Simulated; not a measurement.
# BF₂H₄N (built from SMILES NB(F)F.[H][H]): search for a transition state

Aim: find the saddle point of a four-centre ligand exchange that is to form B1–H6, N2–H5 and break B1–N2, H5–H6, prove it by its vibrations, and relax downhill on both sides to see what it joins.

The runs use an electronic-structure code, Gaussian basis; PBE0-D4, def2-SVP first, then def2-TZVP.

128 further runs of the same task are left out: 128 set aside as unsound or not needed.

### 1 Where the work starts

The guess: 8 atoms, charge 0, spin multiplicity 1.

Atoms are counted from 1 here; the program's logs count them from 0.

Bond lengths: B1–F3 1.323 Å, B1–F4 1.323 Å, N2–H7 1.010 Å, N2–H8 1.010 Å. Angles: F3–B1–F4 119.6°, H7–N2–H8 110.0°.

Coordinates:

```mol
BF2H4N
  3D, bonds by distance, orders not assigned

  8  4  0  0  0  0  0  0  0  0999 V2000
   -0.7704   -0.3165   -0.0418 B   0  0
    0.9811    0.1077   -0.0192 N   0  0
   -1.2315   -0.5507   -1.2598 F   0  0
   -1.1285   -1.1080    0.9558 F   0  0
    0.0898    1.0741    0.2667 H   0  0
   -0.8923    1.1471    0.3321 H   0  0
    1.5170   -0.3811    0.6838 H   0  0
    1.4349    0.0274   -0.9176 H   0  0
  1  3  8  0
  1  4  8  0
  2  7  8  0
  2  8  8  0
M  END
```

Distances that are to change: B1–H6 1.52 Å, N2–H5 1.35 Å, B1–N2 1.80 Å, H5–H6 0.99 Å.

### 2 Relaxing the guess with the reacting distances held

The input, hold/in.yaml:

```yaml
crystal:
  periodic: [false, false, false]
  atoms:
    - {symbol: B, position_ang: [-0.770400, -0.316500, -0.041800]}
    - {symbol: N, position_ang: [0.981100, 0.107700, -0.019200]}
    - {symbol: F, position_ang: [-1.231500, -0.550700, -1.259800]}
    - {symbol: F, position_ang: [-1.128500, -1.108000, 0.955800]}
    - {symbol: H, position_ang: [0.089800, 1.074100, 0.266700]}
    - {symbol: H, position_ang: [-0.892300, 1.147100, 0.332100]}
    - {symbol: H, position_ang: [1.517000, -0.381100, 0.683800]}
    - {symbol: H, position_ang: [1.434900, 0.027400, -0.917600]}
basis:
  gaussian: {orbitals: def2-SVP}
hamiltonian: {xc: pbe0, dispersion: d4}
relax: {f_tol: 0.08, max_steps: 120, escape_saddle: false, constraints: [{distance: [0, 5]}, {distance: [1, 4]}, {distance: [0, 1]}, {distance: [4, 5]}]}
```

On the command line:

```sh
$ dft run in.yaml --threads 2 --pin off --events-out ev --progress --plain --max-ram 4352MiB
```

The runs that follow: A starting Hessian; Saddle search in the small basis; Saddle search in triple zeta; Checking the order of the point; Relaxing after a step of 0.30 Å one way along the mode; Relaxing after a step of 0.30 Å the other way along the mode.

What does the calculation give? Wanted: imaginary mode; barrier from the start side; barrier from the end side; energy of the step; pairs that change; zero-point energy at the saddle.

**Answer**, as computed:

| quantity | value |
| --- | --- |
| imaginary mode | 1476i cm⁻¹ |
| barrier from the start side | 1.803 eV |
| barrier from the end side | 1.690 eV |
| energy of the step | +0.113 eV |
| pairs that change | B1–H6 formed, N2–H5 formed, B1–N2 loosened, H5–H6 broken |
| zero-point energy at the saddle | 1.410 eV |

In words: One imaginary mode, 1476i cm⁻¹, makes this a first-order saddle. Going downhill both ways gives the intended start and end. A bond meant to break is only loosened at the end: the products stay bound as an adduct. At PBE0-D4/def2-TZVP the electronic barrier is 1.803 eV, about 70 kT at 298 K, and the step runs 0.113 eV uphill. With so stiff a mode tunnelling counts: Wigner's rough correction is a factor of 3.1 at 298 K. These are plain relaxations, not an intrinsic reaction coordinate. The ends are the nearest minima, not always the lowest complexes.

Timing: 136 of the runs behind this (inputs of 2 to 8 atoms) took 0.1 to 57 s of wall time each (median 1.7 s), on 2 threads of Intel Xeon Platinum 8488C. Among them: PBE0-D4/def2-TZVP relaxation (4 runs, 2 to 6 atoms), 0.15 to 8 s each; PBE0-D4/def2-SVP (2 runs, 8 atoms), 7 to 30 s each; PBE0-D4/def2-TZVP (2 runs, 8 atoms), 28 to 30 s each; PBE0-D4/def2-TZVP vibrational analysis (7 runs, 2 to 8 atoms), 0.2 to 57 s each. This isn't a like-for-like benchmark. The hosts were shared, so the times are rough. The program was a development build.
